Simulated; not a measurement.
# B3Ir2: from a guess to a relaxed structure

Where does this trial cell of B3Ir2 go when cell and atoms are let free?

Method: DFT PBE, scalar-relativistic, plane waves, PAW.

1 further run of the same task is left out (it didn't finish).

## Step 1: The system as given

The structure is hexagonal, space group P-6m2 (No. 187). Conventional cell: a = 2.980 Å, b = 2.980 Å, c = 6.789 Å, α = 90.00°, β = 90.00°, γ = 120.00°. B (site symmetry 3m) is surrounded by 3 Ir at 1.73 Å. Around B (site symmetry -6m2) lie 2 B at 2.27 Å. Ir (site symmetry 3m) is surrounded by 3 B at 1.73 Å and 1 Ir at 1.91 Å.

As a file:

```cif
data_structure
_symmetry_space_group_name_H-M 'P 1'
_symmetry_Int_Tables_number 1
_cell_length_a 2.9803
_cell_length_b 2.9803
_cell_length_c 6.7892
_cell_angle_alpha 90.000
_cell_angle_beta 90.000
_cell_angle_gamma 120.000
_cell_volume 52.22
loop_
_atom_site_label
_atom_site_type_symbol
_atom_site_fract_x
_atom_site_fract_y
_atom_site_fract_z
_atom_site_occupancy
B1 B 0.00000 0.00000 0.83381 1
B2 B 0.00000 0.00000 0.16619 1
B3 B 0.00000 0.00000 0.50000 1
Ir1 Ir 0.33333 0.66667 0.14061 1
Ir2 Ir 0.33333 0.66667 0.85939 1
```

A structure generator made this guess: random cell by space group and Wyckoff sites (P-6m2, No. 187). Its size is a rough estimate.

## Step 2: The guess as it stands, on a coarse mesh

input.yaml reads:

```yaml
crystal:
  lattice:
    - [2.98030426, 0.0, 0.0]
    - [-1.49015213, 2.5810192, 0.0]
    - [0.0, 0.0, 6.78922541]
  atoms:
    - { symbol: B, position: [0.0, 0.0, 0.8338108] }
    - { symbol: B, position: [0.0, 0.0, 0.1661892] }
    - { symbol: B, position: [0.0, 0.0, 0.5] }
    - { symbol: Ir, position: [0.33333333, 0.66666667, 0.14060602] }
    - { symbol: Ir, position: [0.33333333, 0.66666667, 0.85939398] }
basis:
  ecutwfc: 420
kpoints:
  mp_grid: { grid: [6, 6, 4] }
hamiltonian:
  xc: pbe
scf:
  occupations: { method: gaussian, width: 0.1 }
  lower_state_search: "off"
output:
  forces: true
  stress: true
  eigenvalues: true
```

Command:

```bash
> dft run input.yaml --threads 1 --pin off --max-ram 2560MiB --backend cpu --events-out ev --progress --plain --runs-dir out
```

Output, cut to the lines that bear on the results:

```text
[...]
SCF converged after 7 iterations
Free energy (F): -24318.593077 eV
[...]
E sigma→0 (E₀):  -24318.586966 eV
Entropy (-TS):   -0.012221 eV (-2.444 meV/atom)
Fermi energy:    17.990408 eV
[...]
--- Forces (eV/Å), atoms counted from 1 ---
  atom   1  B      0.00000000    -0.00000000    -6.65153495
  atom   2  B      0.00000000     0.00000000     6.65153495
  atom   3  B      0.00000000     0.00000000    -0.00000000
  atom   4  Ir     0.00000000     0.00000000    29.88887055
  atom   5  Ir     0.00000000    -0.00000000   -29.88887055
[...]
--- Stress (GPa, compression-positive) ---
      177.995495      -0.000000       0.000000
        0.000000     177.995495       0.000000
        0.000000       0.000000     193.268372
  P = ⅓ Tr σ = 183.0865 GPa (1830.865 kbar)
--- Band table (eV; the first three rows and the last of 21) ---
  k-point 0: bands = ["-75.8025", "-75.0907", "-35.0844", "-32.9267", "-32.9267", "-32.3118", "-32.3118", "-30.7178", "3.3703", "6.7880", "8.4580", "8.4580", "8.4756", "10.0195", "10.0195", "11.4231", "11.4231", "11.7964", "13.6861", "16.7644", "17.9436", "17.9436", "23.0481", "23.0481", [...]
[...]
```

It took 1.2 s on 1 thread of Intel Xeon 6975P-C (Granite Rapids), shared host; peak memory 0.34 GiB.

Read-out: pressure 183.1 GPa, largest force 29.89 eV/Å, gap on this mesh none (metal). A cheap, loose relaxation comes first.

[end of part 1 of 3]
